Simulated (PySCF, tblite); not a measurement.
# C₅H₇BBrF: geometry, infrared bands and NMR shifts

Aim: predict the infrared bands and NMR shifts of C₅H₇BBrF (`C/C(BBr)=C/C=C/F`).

Computed with tblite 0.8.0 and PySCF 2.14.0, with density-fitted response routines of our own, on a single molecule in the gas phase. Atoms are numbered from 0 throughout.

## (1) Starting geometry

15 atoms, charge 0, multiplicity 1; geometry from: force field or distance geometry start.

Bonds of the start (Å): C0–C1 1.49, C1–B2 1.57, B2–Br3 2.03, C1–C4 1.31, C4–C5 1.47, C5–C6 1.33, C6–F7 1.35, C0–H8 1.11, C0–H9 1.10, C0–H10 1.13, B2–H11 1.17, C4–H12 1.07, C5–H13 1.06, C6–H14 1.09.

## (2) Relaxing the molecule with GFN2-xTB

What the job is given:

```
{"job": {"kind": "relax", "xc": "GFN2-xTB", "basis": "xTB"}, "charge": 0, "multiplicity": 1}
C     -2.195500    -0.624900    -0.164300
C     -0.864000    -0.028800     0.133400
B     -0.738200     1.221000     1.083300
Br    -1.048100     3.030100     0.220000
C      0.237800    -0.555800    -0.353900
C      1.503100     0.095500    -0.003200
C      2.605800    -0.434600    -0.518600
F      3.849100     0.027800    -0.289400
H     -2.648000     0.047400    -0.916500
H     -2.124600    -1.672200    -0.488400
H     -2.800800    -0.532100     0.779600
H     -0.024900     1.201500     2.016500
H      0.173800    -1.408800    -0.990500
H      1.562700     0.944800     0.631900
H      2.507400    -1.302800    -1.161900
```

On the command line:

```
$ OMP_NUM_THREADS=1 python probes_run.py task.json out
```

This one command runs all jobs of the session in turn.

The log of the run:

```text
step      E/eV     max force
  0    -660.73636    1.984
  1    -660.93693    1.539
  2    -661.10379    0.965
  3    -661.17421    0.840
  4    -661.21688    0.574
  5    -661.24918    0.569
  6    -661.27104    0.526
  7    -661.29422    0.526
  8    -661.30899    0.518
  9    -661.32314    0.361
 10    -661.33612    0.306
 11    -661.34617    0.289
 12    -661.35486    0.280
 13    -661.36368    0.257
 14    -661.37211    0.197
 15    -661.37940    0.188
 16    -661.38514    0.219
 17    -661.38987    0.184
 18    -661.39386    0.145
 19    -661.39701    0.133
 20    -661.39965    0.120
 21    -661.40231    0.120
 22    -661.40503    0.127
 23    -661.40756    0.129
 24    -661.40995    0.125
 25    -661.41254    0.141
 26    -661.41509    0.123
 27    -661.41686    0.123
 28    -661.41800    0.108
 29    -661.41920    0.095
 30    -661.42097    0.111
 31    -661.42337    0.123
 32    -661.42575    0.114
 33    -661.42742    0.107
 34    -661.42865    0.103
 35    -661.43017    0.105
 36    -661.43220    0.132
 37    -661.43432    0.143
 38    -661.43634    0.165
 39    -661.43868    0.183
 40    -661.44253    0.194
 41    -661.44928    0.230
 42    -661.45730    0.223
 43    -661.46340    0.170
 44    -661.46838    0.162
 45    -661.47042    0.297
 46    -661.47710    0.335
 47    -661.48287    0.223
 48    -661.49041    0.220
 49    -661.49415    0.235
 50    -661.49751    0.176
 51    -661.50178    0.117
 52    -661.50472    0.131
 53    -661.50758    0.164
 54    -661.51090    0.174
 55    -661.51458    0.181
 56    -661.52004    0.186
 57    -661.52400    0.139
 58    -661.52742    0.153
 59    -661.53027    0.164
 60    -661.53279    0.118
 61    -661.53473    0.089
 62    -661.53551    0.080
 63    -661.53641    0.079
 64    -661.53726    0.071
 65    -661.53832    0.078
 66    -661.54031    0.105
 67    -661.54283    0.148
 68    -661.54533    0.149
 69    -661.54757    0.154
 70    -661.54972    0.116
 71    -661.55183    0.080
 72    -661.55340    0.082
 73    -661.55400    0.072
 74    -661.55465    0.058
 75    -661.55526    0.060
 76    -661.55589    0.047
 77    -661.55631    0.058
 78    -661.55663    0.059
 79    -661.55694    0.045
 80    -661.55728    0.050
 81    -661.55764    0.048
 82    -661.55800    0.048
 83    -661.55835    0.039
 84    -661.55864    0.034
 85    -661.55889    0.034
 86    -661.55910    0.035
 87    -661.55937    0.034
 88    -661.55976    0.047
 89    -661.56023    0.055
 90    -661.56063    0.047
 91    -661.56092    0.051
 92    -661.56113    0.047
 93    -661.56134    0.036
 94    -661.56154    0.044
 95    -661.56172    0.037
 96    -661.56186    0.027
 97    -661.56198    0.027
 98    -661.56211    0.026
 99    -661.56223    0.025
100    -661.56233    0.022
101    -661.56243    0.021
102    -661.56251    0.017
103    -661.56257    0.012
104    -661.56259    0.011
105    -661.56261    0.012
106    -661.56263    0.013
107    -661.56266    0.015
108    -661.56271    0.016
109    -661.56276    0.020
110    -661.56283    0.018
111    -661.56295    0.033
112    -661.56311    0.020
113    -661.56325    0.036
114    -661.56331    0.014
115    -661.56333    0.008
```

Step by step: (not every step is listed)

```tsv
step	energy from step 0 (eV)	largest force (eV/Å)
0	0.0000	1.9843
1	-0.2006	1.5388
2	-0.3674	0.9652
3	-0.4379	0.8401
4	-0.4805	0.5740
5	-0.5128	0.5687
6	-0.5347	0.5264
7	-0.5579	0.5256
8	-0.5726	0.5175
18	-0.6575	0.1449
28	-0.6816	0.1081
38	-0.7000	0.1652
48	-0.7541	0.2203
58	-0.7911	0.1529
68	-0.8090	0.1492
78	-0.8203	0.0589
88	-0.8234	0.0472
98	-0.8257	0.0264
108	-0.8264	0.0158
110	-0.8265	0.0176
111	-0.8266	0.0330
112	-0.8268	0.0199
113	-0.8269	0.0362
114	-0.8270	0.0145
115	-0.8270	0.0082
```

Close pairs (by a distance rule), those that changed most:

```tsv
bond	before (Å)	after (Å)	change (Å)
B2–Br3	2.028	1.872	-0.157
C1–C4	1.315	1.357	+0.042
C0–H10	1.125	1.090	-0.035
C4–C5	1.466	1.433	-0.032
C1–B2	1.575	1.545	-0.030
C4–H12	1.066	1.086	+0.019
C0–C1	1.489	1.506	+0.017
C5–H13	1.062	1.078	+0.016
```

The final coordinates are the input of the step that follows.

## (3) Infrared spectrum with GFN2-xTB

What the job is given:

```
{"job": {"kind": "ir", "xc": "GFN2-xTB", "basis": "xTB"}, "charge": 0, "multiplicity": 1}
C     -2.123654    -0.446046    -0.257816
C     -0.805726     0.177251     0.119367
B     -0.821725     1.491292     0.931227
Br    -2.455623     2.265386     1.415330
C      0.327366    -0.452557    -0.280743
C      1.677981    -0.038184    -0.037743
C      2.716012    -0.740368    -0.489560
F      3.976132    -0.354552    -0.263483
H     -2.706340     0.244079    -0.868559
H     -1.986063    -1.370781    -0.813710
H     -2.712799    -0.660320     0.634091
H      0.142212     2.058739     1.277331
H      0.237674    -1.372837    -0.849829
H      1.864710     0.863653     0.522753
H      2.665431    -1.656766    -1.060569
```

The log of the run:

```text
mode    cm-1     km/mol
  1      42.7      2.45
  2      93.5      2.92
  3     114.8      0.33
  4     136.1      3.76
  5     156.5      2.43
  6     183.1      1.69
  7     242.5      1.63
  8     356.9      3.85
  9     363.7      6.29
 10     379.0      0.39
 11     496.9      0.08
 12     547.0     19.01
 13     678.4     96.18
 14     711.1     19.12
 15     740.0      5.83
 16     865.6     21.33
 17     875.7      7.57
 18     975.5     31.17
 19    1026.4      6.78
 20    1029.2     79.86
 21    1098.1    282.87
 22    1100.1    158.89
 23    1166.0     26.98
 24    1209.5     46.39
 25    1228.3     22.88
 26    1266.4      1.94
 27    1344.9     72.53
 28    1407.1      6.98
 29    1478.9     13.09
 30    1484.4     11.94
 31    1588.2    102.56
 32    1651.8    212.87
 33    2643.9     61.52
 34    2997.2     13.95
 35    3013.0     25.39
 36    3018.3     30.67
 37    3034.8     34.01
 38    3074.0     18.48
 39    3122.1     20.23
```

Which atoms move in the most intense modes:

```tsv
cm⁻¹	km/mol	atoms
678	96.2	H11 48 %, B2 34 %, C1 10 %
1029	79.9	H9 37 %, C0 18 %, H8 16 %, H10 14 %
1098	282.9	C6 36 %, F7 27 %
1100	158.9	H11 67 %, B2 19 %
1345	72.5	H12 48 %, C1 25 %
1588	102.6	C4 48 %, C1 42 %
1652	212.9	C6 47 %, C5 47 %
2644	61.5	H11 92 %
```

## (4) Shielding tensors: PBE0/pcSseg-1

The job, as its differences from that of step 3:

```diff
@@ -1,2 +1,2 @@
-{"job": {"kind": "ir", "xc": "GFN2-xTB", "basis": "xTB"}, "charge": 0, "multiplicity": 1}
+{"job": {"kind": "nmr", "xc": "PBE0", "basis": "pcSseg-1"}, "charge": 0, "multiplicity": 1}
 C     -2.123654    -0.446046    -0.257816
```

Level: GIAO PBE0/pcSseg-1 NMR shielding, non-relativistic, gas phase.

The log of the run:

```text
coarse grid: 61016 points
cycle   1  E = -2892.5424100117  dE = -1.722e-01  |g| = 8.556e-01  |ddm| = 3.696e+00
cycle   2  E = -2892.4725868416  dE =  6.982e-02  |g| = 8.429e-01  |ddm| = 1.052e+00
cycle   3  E = -2892.5855228567  dE = -1.129e-01  |g| = 3.103e-01  |ddm| = 8.851e-01
cycle   4  E = -2892.6095346947  dE = -2.401e-02  |g| = 9.075e-02  |ddm| = 3.483e-01
cycle   5  E = -2892.6114666312  dE = -1.932e-03  |g| = 2.506e-02  |ddm| = 1.012e-01
cycle   6  E = -2892.6115792773  dE = -1.126e-04  |g| = 5.783e-03  |ddm| = 2.134e-02
cycle   7  E = -2892.6115859405  dE = -6.663e-06  |g| = 1.865e-03  |ddm| = 5.622e-03
final grid: 129536 points
cycle   8  E = -2892.6116224379  dE =  1.152e-06  |g| = 2.887e-03  |ddm| = 4.713e-03
cycle   9  E = -2892.6116183972  dE =  4.041e-06  |g| = 4.953e-03  |ddm| = 6.713e-03
cycle  10  E = -2892.6116244812  dE = -6.084e-06  |g| = 2.995e-04  |ddm| = 4.392e-03
cycle  11  E = -2892.6116245041  dE = -2.290e-08  |g| = 2.426e-05  |ddm| = 2.786e-04
cycle  12  E = -2892.6116245042  dE = -8.822e-11  |g| = 1.021e-05  |ddm| = 3.357e-05
converged SCF energy = -2892.6116245042

GIAO shielding tensors (ppm)
atom      isotropic    diamagn.    paramagn.     s11        s22        s33       span
  0 C      157.401     247.087     -89.687    140.132    154.101    177.969     37.838
  1 C       36.902     257.241    -220.340    -68.624      6.353    172.977    241.601
  2 B       36.106     190.983    -154.877     -4.855      4.321    108.852    113.707
  3 Br    2116.588    3124.527   -1007.939   1438.946   2002.451   2908.367   1469.421
  4 C       32.144     254.940    -222.795    -74.290     34.882    135.841    210.130
  5 C       66.641     255.271    -188.629    -27.916     71.074    156.766    184.682
  6 C       17.945     251.726    -233.781    -71.547     53.201     72.179    143.726
  7 F      276.380     467.677    -191.297    178.960    253.617    396.564    217.605
  8 H       29.153      29.139       0.014     24.507     29.733     33.218      8.710
  9 H       30.074      30.590      -0.516     25.909     29.339     34.974      9.065
 10 H       29.133      29.167      -0.034     24.385     29.915     33.098      8.714
 11 H       24.160      29.959      -5.799     20.413     21.754     30.312      9.899
 12 H       24.559      34.241      -9.683     21.237     22.680     29.759      8.522
 13 H       24.297      31.876      -7.579     21.469     22.058     29.364      7.894
 14 H       24.399      30.192      -5.793     21.927     23.359     27.912      5.985
```

Run time: 68 s. Hardware: 1 thread of Arm Neoverse N1, shared host; peak memory 0.87 GiB.

Shifts follow as δ = σ(reference) − σ, with reference shieldings (ppm) from runs at the same level and on the same kind of geometry: ¹H TMS 31.72, ¹³C TMS 186.9, ¹⁹F CFCl3 170.9, ¹¹B BF3·OEt2 100.1, ⁷⁹Br HBr 2622. The references are single molecules in the gas phase, so shifts against H2O, NH3, PH3, H3PO4 or CFCl3 are not on the usual liquid scales and can be off by tens of ppm. Atoms listed in one row are averaged.

```tsv
atoms	environment	σ (ppm)	δ (ppm)	δ scaled to CDCl3
C6	alkene CH	17.9	169.0	163.0
C4	alkene CH	32.1	154.8	149.2
C1	fully substituted alkene carbon	36.9	150.0	144.5
C5	alkene CH	66.6	120.3	115.5
C0	allylic methyl carbon	157.4	29.5	26.9
H11	hydrogen on a boron bonded to C, Br	24.16	7.56	–
H13	hydrogen on an alkene CH	24.30	7.42	7.10
H14	hydrogen on an alkene CH	24.40	7.32	7.00
H12	hydrogen on an alkene CH	24.56	7.16	6.85
H8, H9, H10	hydrogen on an allylic methyl carbon	29.45	2.26	2.24
B2	boron bonded to C, Br, H	36.1	64.0	–
Br3	bromine bonded to B	2117	505	–
F7	vinylic fluorine	276.4	-105.4	–
```

The scaled column applies a straight-line fit of computed shieldings to shifts measured in CDCl3, with any fitted terms for Cl, Br or S neighbours, and one for carbons that bear F (root-mean-square error 0.16 ppm for H, 1.9 ppm for C).

The run also stored atomic charges by several schemes (e):

```tsv
atoms	Mulliken	IAO	Hirshfeld	ESP fit
C0	-0.18	-0.41	-0.13	-0.57
C1	-0.47	-0.12	-0.07	0.35
B2	0.43	-0.03	0.10	-0.01
Br3	-0.24	0.01	-0.02	-0.09
C4	-0.04	-0.08	-0.02	-0.37
C5	-0.20	-0.20	-0.07	-0.21
C6	0.27	0.17	0.06	0.09
F7	-0.27	-0.25	-0.08	-0.16
```

Mayer bond orders: C0–C1 1.06, C1–B2 1.04, B2–Br3 1.10, C1–C4 1.70, C4–C5 1.13, C5–C6 1.76, C6–F7 0.95.

## (5) Outcome

| quantity | value |
| --- | --- |
| strongest single infrared mode (GFN2-xTB) | 1098 cm⁻¹, 283 km/mol |
| zero-point energy (GFN2-xTB) | 67.1 kcal/mol |
| ¹³C shifts against TMS (PBE0/pcSseg-1) | 169.0, 154.8, 150.0, 120.3, 29.5 ppm |
| ¹H shifts against TMS (PBE0/pcSseg-1, means over atoms taken as alike) | 7.56, 7.42, 7.32, 7.16, 2.26 ppm |
| ¹¹B shifts against BF3·OEt2 (PBE0/pcSseg-1) | 64.0 ppm |
| ⁷⁹Br shifts against HBr (PBE0/pcSseg-1) | 505 ppm |
| ¹⁹F shifts against CFCl3 (PBE0/pcSseg-1) | -105.4 ppm |

**Reading.** Relaxing lowered the energy by 0.827 eV in 115 steps; the close pair that moved most is B2–Br3, from 2.028 to 1.872 Å. All 39 modes are real, so the xTB geometry is a minimum. GFN2-xTB is a fitted tight-binding method: band positions and strengths are rough. Its intensities can rank the bands wrongly. At PBE0/pcSseg-1: The largest span, 1469 ppm, is at Br3, where the paramagnetic term is -1008 ppm. Spin-orbit coupling is left out, which matters for shieldings and couplings at and beside the heavy atoms.
